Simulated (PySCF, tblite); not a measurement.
**C₆H₁₁BNOP: geometry, infrared bands and NMR shifts**

What infrared bands and NMR shifts should C₆H₁₁BNOP (`N#C[BH2-][PH+]1CCC(=O)CC1`) show?

The runs use tblite 0.8.0 and PySCF 2.14.0, with density-fitted response routines of our own; the level of theory stands in each step. All values are computed, except where a source is named. Atoms are numbered from 0 throughout.

## Step 1: The starting structure

21 atoms, charge 0, multiplicity 1; geometry from: force field or distance geometry start.

Bonds of the start (Å): N0–C1 1.17, C1–B2 1.55, B2–P3 1.90, P3–C4 1.80, C4–C5 1.51, C5–C6 1.49, C6–O7 1.22, C6–C8 1.49, C8–C9 1.53, C9–P3 1.83, B2–H10 1.18, B2–H11 1.17, P3–H12 1.38, C4–H13 1.11, C4–H14 1.11, C5–H15 1.10, C5–H16 1.11, C8–H17 1.11, C8–H18 1.10, C9–H19 1.09, C9–H20 1.11.

## Step 2: Relaxing the molecule with GFN2-xTB

What the job is given:

```
{"job": {"kind": "relax", "xc": "GFN2-xTB", "basis": "xTB"}, "charge": 0, "multiplicity": 1}
N      4.212300     1.606500    -0.665500
C      3.419200     0.940600    -0.116100
B      2.422000     0.027300     0.646200
P      0.750300     0.056000    -0.261100
C     -0.130400    -1.517300    -0.195700
C     -1.611700    -1.386400    -0.465700
C     -2.222000    -0.143700     0.074100
O     -3.185900    -0.136400     0.825000
C     -1.624000     1.163800    -0.302700
C     -0.367900     1.252900     0.559200
H      2.770000    -1.098000     0.672600
H      2.241300     0.518100     1.695000
H      0.954600     0.526700    -1.544200
H      0.307700    -2.228600    -0.919200
H     -0.036300    -1.948400     0.818200
H     -1.737800    -1.493400    -1.557100
H     -2.088500    -2.246100     0.057900
H     -1.246400     1.051100    -1.335400
H     -2.288200     2.021500    -0.153400
H      0.067000     2.251000     0.629900
H     -0.614300     0.799800     1.537400
```

Command:

```bash
$ OMP_NUM_THREADS=1 python probes_run.py task.json out
```

The driver reads the jobs from task.json and runs them one after another.

Output:

```text
step      E/eV     max force
  0    -792.59531    2.721
  1    -792.60866    8.480
  2    -792.88301    2.253
  3    -792.94117    2.798
  4    -793.04005    1.079
  5    -793.13553    0.988
  6    -793.17174    0.766
  7    -793.20219    0.318
  8    -793.22097    0.341
  9    -793.24130    0.392
 10    -793.25483    0.339
 11    -793.26558    0.184
 12    -793.27326    0.254
 13    -793.28008    0.251
 14    -793.28635    0.174
 15    -793.29318    0.172
 16    -793.30043    0.218
 17    -793.30723    0.261
 18    -793.31359    0.198
 19    -793.32075    0.204
 20    -793.33046    0.258
 21    -793.34330    0.269
 22    -793.35515    0.260
 23    -793.36287    0.240
 24    -793.36777    0.168
 25    -793.37189    0.154
 26    -793.37701    0.190
 27    -793.38164    0.158
 28    -793.38491    0.129
 29    -793.38720    0.115
 30    -793.38970    0.192
 31    -793.39299    0.213
 32    -793.39673    0.150
 33    -793.40003    0.113
 34    -793.40265    0.108
 35    -793.40535    0.182
 36    -793.40874    0.188
 37    -793.41226    0.162
 38    -793.41521    0.122
 39    -793.41750    0.105
 40    -793.41962    0.110
 41    -793.42178    0.103
 42    -793.42377    0.092
 43    -793.42529    0.096
 44    -793.42679    0.094
 45    -793.42862    0.116
 46    -793.43067    0.111
 47    -793.43229    0.083
 48    -793.43325    0.102
 49    -793.43387    0.058
 50    -793.43460    0.058
 51    -793.43574    0.083
 52    -793.43664    0.079
 53    -793.43728    0.048
 54    -793.43773    0.046
 55    -793.43821    0.050
 56    -793.43876    0.057
 57    -793.43929    0.054
 58    -793.43974    0.045
 59    -793.44019    0.051
 60    -793.44077    0.072
 61    -793.44158    0.084
 62    -793.44266    0.090
 63    -793.44395    0.090
 64    -793.44530    0.075
 65    -793.44659    0.087
 66    -793.44766    0.081
 67    -793.44856    0.083
 68    -793.44945    0.118
 69    -793.45038    0.135
 70    -793.45134    0.125
 71    -793.45231    0.091
 72    -793.45329    0.063
 73    -793.45430    0.082
 74    -793.45533    0.069
 75    -793.45562    0.483
 76    -793.45747    0.091
 77    -793.45891    0.103
 78    -793.46176    0.306
 79    -793.46352    0.256
 80    -793.46566    0.275
 81    -793.46724    0.072
 82    -793.46831    0.103
 83    -793.46897    0.076
 84    -793.46907    0.278
 85    -793.46982    0.047
 86    -793.47015    0.088
 87    -793.47063    0.114
 88    -793.47083    0.075
 89    -793.47106    0.034
 90    -793.47130    0.050
 91    -793.47166    0.074
 92    -793.47200    0.072
 93    -793.47222    0.037
 94    -793.47234    0.025
 95    -793.47241    0.045
 96    -793.47248    0.023
 97    -793.47256    0.025
 98    -793.47264    0.016
 99    -793.47267    0.023
100    -793.47271    0.030
101    -793.47275    0.029
102    -793.47281    0.015
103    -793.47286    0.015
104    -793.47290    0.028
105    -793.47296    0.035
106    -793.47304    0.035
107    -793.47315    0.025
108    -793.47326    0.025
109    -793.47335    0.022
110    -793.47342    0.029
111    -793.47347    0.018
112    -793.47352    0.016
113    -793.47356    0.015
114    -793.47360    0.020
115    -793.47363    0.016
116    -793.47367    0.016
117    -793.47370    0.019
118    -793.47373    0.016
119    -793.47376    0.014
120    -793.47378    0.009
```

Step by step: (not every step is listed)

```csv
step,energy from step 0 (eV),largest force (eV/Å)
0,0.0000,2.7205
1,-0.0133,8.4805
2,-0.2877,2.2531
3,-0.3459,2.7980
4,-0.4447,1.0790
5,-0.5402,0.9879
6,-0.5764,0.7656
7,-0.6069,0.3179
8,-0.6257,0.3413
18,-0.7183,0.1976
28,-0.7896,0.1289
38,-0.8199,0.1222
48,-0.8379,0.1023
58,-0.8444,0.0449
68,-0.8541,0.1177
78,-0.8664,0.3063
88,-0.8755,0.0754
98,-0.8773,0.0155
108,-0.8779,0.0254
115,-0.8783,0.0158
116,-0.8784,0.0159
117,-0.8784,0.0188
118,-0.8784,0.0164
119,-0.8784,0.0139
120,-0.8785,0.0091
```

Close pairs (by a distance rule), those that changed most:

| bond | before (Å) | after (Å) | change (Å) |
| --- | --- | --- | --- |
| P3–C4 | 1.804 | 1.837 | +0.033 |
| C5–C6 | 1.486 | 1.516 | +0.030 |
| C6–C8 | 1.486 | 1.515 | +0.029 |
| N0–C1 | 1.172 | 1.149 | -0.023 |
| C5–H16 | 1.114 | 1.092 | -0.022 |
| C4–C5 | 1.511 | 1.532 | +0.020 |
| C6–O7 | 1.222 | 1.202 | -0.020 |
| B2–H11 | 1.172 | 1.192 | +0.020 |

The next job starts from the end point, and lists it.

## Step 3: Infrared spectrum with GFN2-xTB

What the job is given:

```
{"job": {"kind": "ir", "xc": "GFN2-xTB", "basis": "xTB"}, "charge": 0, "multiplicity": 1}
N      3.430793     2.282183    -0.284876
C      3.121538     1.243872     0.097953
B      2.646291    -0.148189     0.593373
P      0.890832    -0.166418    -0.178777
C     -0.241204    -1.588967     0.087951
C     -1.621255    -1.363355    -0.537034
C     -2.283882    -0.120576     0.024272
O     -3.294147    -0.164190     0.673994
C     -1.568976     1.176616    -0.295336
C     -0.179472     1.221809     0.348084
H      3.275140    -1.046312     0.135441
H      2.495142    -0.186735     1.774875
H      0.795884    -0.033508    -1.565431
H      0.219839    -2.490467    -0.324929
H     -0.330874    -1.733506     1.169673
H     -1.521510    -1.250669    -1.619423
H     -2.263948    -2.222910    -0.334120
H     -1.474050     1.268576    -1.380229
H     -2.172689     2.008772     0.073199
H      0.329003     2.158672     0.101500
H     -0.261377     1.172246     1.439367
```

Output:

```text
mode    cm-1     km/mol
  1      39.4      8.41
  2      50.9      8.21
  3      66.2      1.49
  4     127.2      1.08
  5     149.8      6.69
  6     157.1      2.35
  7     230.9      0.69
  8     285.7      6.03
  9     317.9      7.89
 10     345.0      0.20
 11     391.6      0.60
 12     430.4      0.26
 13     492.4      8.76
 14     590.8      0.68
 15     648.1      6.33
 16     682.5      1.88
 17     696.1     18.51
 18     713.6      7.67
 19     757.5     38.17
 20     772.1     45.10
 21     818.9     10.54
 22     830.5     32.84
 23     837.5     65.19
 24     893.1      8.78
 25     908.0     19.07
 26     932.1     11.97
 27     977.4     54.68
 28    1002.6      6.63
 29    1013.3      2.64
 30    1046.6      0.86
 31    1062.2      0.86
 32    1111.2     56.91
 33    1117.2      8.58
 34    1152.1     31.22
 35    1173.9      8.54
 36    1215.3     48.11
 37    1249.5      5.76
 38    1258.4      1.30
 39    1290.0      9.96
 40    1301.2      8.42
 41    1425.1      5.90
 42    1431.7      4.64
 43    1450.6      6.01
 44    1461.5     12.07
 45    1784.8    376.64
 46    2272.5    216.94
 47    2346.8    154.07
 48    2439.5    109.70
 49    2473.3    124.83
 50    2933.3      3.12
 51    2939.2      8.91
 52    2952.0      5.89
 53    2954.7      9.12
 54    2964.1      0.73
 55    2970.3     31.64
 56    2989.4     16.75
 57    2992.0     16.25
```

Which atoms move in the most intense modes:

| cm⁻¹ | km/mol | atoms |
| --- | --- | --- |
| 838 | 65.2 | H12 42 % |
| 977 | 54.7 | B2 29 %, H11 24 %, H10 20 % |
| 1111 | 56.9 | C6 14 %, C4 12 %, C9 12 %, C8 11 % |
| 1785 | 376.6 | C6 61 %, O7 37 % |
| 2272 | 216.9 | H12 97 % |
| 2347 | 154.1 | C1 58 %, N0 42 % |
| 2440 | 109.7 | H11 93 % |
| 2473 | 124.8 | H10 93 % |

## Step 4: NMR shieldings: PBE0/pcSseg-1

The job, as its differences from that of step 3:

```diff
@@ -1,2 +1,2 @@
-{"job": {"kind": "ir", "xc": "GFN2-xTB", "basis": "xTB"}, "charge": 0, "multiplicity": 1}
+{"job": {"kind": "nmr", "xc": "PBE0", "basis": "pcSseg-1"}, "charge": 0, "multiplicity": 1}
 N      3.430793     2.282183    -0.284876
```

Method: GIAO PBE0/pcSseg-1 NMR shielding, non-relativistic, gas phase.

Output:

```text
coarse grid: 18200 points
cycle   1  E = -730.5551340018  dE =  1.447e+00  |g| = 8.735e-01  |ddm| = 4.159e+00
cycle   2  E = -730.1217909541  dE =  4.333e-01  |g| = 1.735e+00  |ddm| = 2.637e+00
cycle   3  E = -730.7162222798  dE = -5.944e-01  |g| = 1.950e-01  |ddm| = 1.943e+00
cycle   4  E = -730.7250897953  dE = -8.868e-03  |g| = 6.343e-02  |ddm| = 2.156e-01
cycle   5  E = -730.7258502886  dE = -7.605e-04  |g| = 3.004e-02  |ddm| = 6.302e-02
cycle   6  E = -730.7260175613  dE = -1.673e-04  |g| = 9.988e-03  |ddm| = 2.377e-02
cycle   7  E = -730.7260379891  dE = -2.043e-05  |g| = 3.052e-03  |ddm| = 9.151e-03
cycle   8  E = -730.7260401208  dE = -2.132e-06  |g| = 6.286e-04  |ddm| = 3.170e-03
final grid: 171680 points
cycle   9  E = -730.7958818472  dE = -4.651e-05  |g| = 1.292e-02  |ddm| = 3.985e-02
cycle  10  E = -730.7958096142  dE =  7.223e-05  |g| = 2.341e-02  |ddm| = 2.615e-02
cycle  11  E = -730.7959159327  dE = -1.063e-04  |g| = 3.041e-03  |ddm| = 1.844e-02
cycle  12  E = -730.7959178924  dE = -1.960e-06  |g| = 3.027e-04  |ddm| = 2.761e-03
cycle  13  E = -730.7959179114  dE = -1.903e-08  |g| = 1.393e-04  |ddm| = 4.392e-04
cycle  14  E = -730.7959179155  dE = -4.066e-09  |g| = 5.496e-05  |ddm| = 1.501e-04
cycle  15  E = -730.7959179160  dE = -5.102e-10  |g| = 2.635e-05  |ddm| = 5.069e-05
converged SCF energy = -730.7959179160

GIAO shielding tensors (ppm)
atom      isotropic    diamagn.    paramagn.     s11        s22        s33       span
  0 N      -68.922     338.594    -407.516   -258.868   -239.915    292.019    550.887
  1 C       55.310     262.532    -207.222    -63.805    -60.261    289.997    353.802
  2 B      149.798     187.823     -38.025    145.357    147.865    156.173     10.816
  3 P      351.278     969.300    -618.022    299.064    363.850    390.919     91.855
  4 C      161.775     255.061     -93.286    147.295    163.083    174.947     27.651
  5 C      143.621     252.783    -109.162    130.076    135.069    165.717     35.641
  6 C      -23.898     249.706    -273.604   -111.649    -66.706    106.661    218.310
  7 O     -366.536     394.611    -761.147   -974.910   -432.737    308.038   1282.948
  8 C      142.811     252.600    -109.789    130.336    132.494    165.604     35.268
  9 C      161.926     257.653     -95.727    147.075    163.854    174.848     27.773
 10 H       30.013      27.364       2.649     26.056     29.249     34.734      8.678
 11 H       30.197      27.940       2.257     26.776     29.447     34.369      7.593
 12 H       27.019      32.987      -5.968     24.138     25.058     31.862      7.724
 13 H       29.441      31.177      -1.736     23.649     28.143     36.531     12.882
 14 H       29.701      32.352      -2.650     25.259     28.752     35.093      9.833
 15 H       29.196      31.174      -1.978     26.254     28.002     33.332      7.078
 16 H       29.036      29.835      -0.799     24.964     27.010     35.133     10.168
 17 H       29.145      31.808      -2.663     26.349     27.780     33.307      6.958
 18 H       28.916      30.675      -1.759     24.719     27.059     34.968     10.249
 19 H       28.647      33.998      -5.351     22.380     28.326     35.234     12.854
 20 H       29.671      33.779      -4.108     25.142     28.931     34.939      9.797
```

Wall time 80 s (1 thread of Arm Neoverse N1, shared host); peak memory 1 GiB.

The references, computed at this level on geometries of the same kind, shield at (ppm): ¹H TMS 31.72, ¹³C TMS 186.9, ¹⁵N NH3 267.7, ¹⁷O H2O 336.1, ³¹P H3PO4 318.4, ¹¹B BF3·OEt2 100.1. Their shielding less the atom's gives the shift. The references are single molecules in the gas phase, so shifts against H2O, NH3, PH3, H3PO4 or CFCl3 are not on the usual liquid scales and can be off by tens of ppm. Atoms listed in one row are averaged.

| atoms | environment | σ (ppm) | δ (ppm) | δ scaled to CDCl3 |
| --- | --- | --- | --- | --- |
| C6 | ketone carbonyl carbon | -23.9 | 210.8 | 203.8 |
| C1 | nitrile carbon | 55.3 | 131.6 | 126.5 |
| C5, C8 | sp3 CH2 α to a carbonyl | 143.2 | 43.7 | 40.7 |
| C4, C9 | sp3 CH2 bonded to P | 161.9 | 25.1 | 22.6 |
| H12 | hydrogen on a phosphorus bonded to 2 C, B, in a 6-membered ring | 27.02 | 4.70 | – |
| H16, H18 | hydrogen on an sp3 CH2 α to a carbonyl | 28.98 | 2.74 | 2.69 |
| H13, H19 | hydrogen on an sp3 CH2 bonded to P | 29.04 | 2.67 | 2.63 |
| H15, H17 | hydrogen on an sp3 CH2 α to a carbonyl | 29.17 | 2.55 | 2.51 |
| H14, H20 | hydrogen on an sp3 CH2 bonded to P | 29.69 | 2.03 | 2.02 |
| H10, H11 | hydrogen on a boron bonded to C, P | 30.11 | 1.61 | – |
| N0 | nitrile nitrogen | -68.9 | 336.7 | – |
| B2 | boron bonded to C, P, 2 H | 149.8 | -49.7 | – |
| P3 | phosphorus bonded to 2 C, B, H, in a 6-membered ring | 351.3 | -32.9 | – |
| O7 | ketone oxygen | -366.5 | 702.6 | – |

The scaled column applies a straight-line fit of computed shieldings to shifts measured in CDCl3 (root-mean-square error 0.16 ppm for H, 1.9 ppm for C).

The run also stored atomic charges by several schemes (e):

```
 atoms  Mulliken    IAO  Hirshfeld  ESP fit
    N0     -0.28  -0.28      -0.26    -0.52
    C1     -0.11   0.05      -0.01     0.38
    B2     -0.02  -0.54      -0.08    -0.40
    P3      0.30   0.91       0.37     0.30
C4, C9     -0.44  -0.45      -0.09    -0.09
C5, C8     -0.20  -0.31      -0.07    -0.17
    C6      0.20   0.39       0.17     0.52
    O7     -0.33  -0.39      -0.22    -0.47
```

Mayer bond orders: N0–C1 2.94, C1–B2 0.86, B2–P3 0.76, P3–C4 0.95, C4–C5 1.02, C5–C6 0.96, C6–O7 2.05, C6–C8 0.96, C8–C9 1.02, C9–P3 0.96.

Ring of atoms P3, C4, C5, C6, C8, C9: NICS(0) -0.7, NICS(1) -1.5, NICS(1)zz 4.0 ppm (means of both faces; NICS(1) differs between them: -2.6 and -0.4).

## Step 5: Results

| quantity | value |
| --- | --- |
| strongest single infrared mode (GFN2-xTB) | 1785 cm⁻¹, 377 km/mol |
| zero-point energy (GFN2-xTB) | 100.0 kcal/mol |
| ¹³C shifts against TMS (PBE0/pcSseg-1, means over atoms taken as alike) | 210.8, 131.6, 43.7, 25.1 ppm |
| ¹H shifts against TMS (PBE0/pcSseg-1, means over atoms taken as alike) | 4.70, 2.74, 2.67, 2.55, 2.03, 1.61 ppm |
| ¹⁵N shifts against NH3 (PBE0/pcSseg-1) | 336.7 ppm |
| ¹¹B shifts against BF3·OEt2 (PBE0/pcSseg-1) | -49.7 ppm |
| ³¹P shifts against H3PO4 (PBE0/pcSseg-1) | -32.9 ppm |
| ¹⁷O shifts against H2O (PBE0/pcSseg-1) | 702.6 ppm |

In words: Relaxing lowered the energy by 0.878 eV in 120 steps; the close pair that moved most is P3–C4, from 1.804 to 1.837 Å. No mode is imaginary among the 57: a minimum at this level. The strongest single mode, at 1785 cm⁻¹, moves mainly C6 and O7. Unscaled tight-binding wavenumbers are off by several per cent, some by more. Its intensities can rank the bands wrongly. C6 (ketone carbonyl carbon) lies farthest downfield among carbon, at 210.8 ppm; low-lying n→π* states of the double bond to the heteroatom give a large paramagnetic term (-274 ppm). At PBE0/pcSseg-1: The largest span, 1283 ppm, is at O7, where the paramagnetic term is -761 ppm.
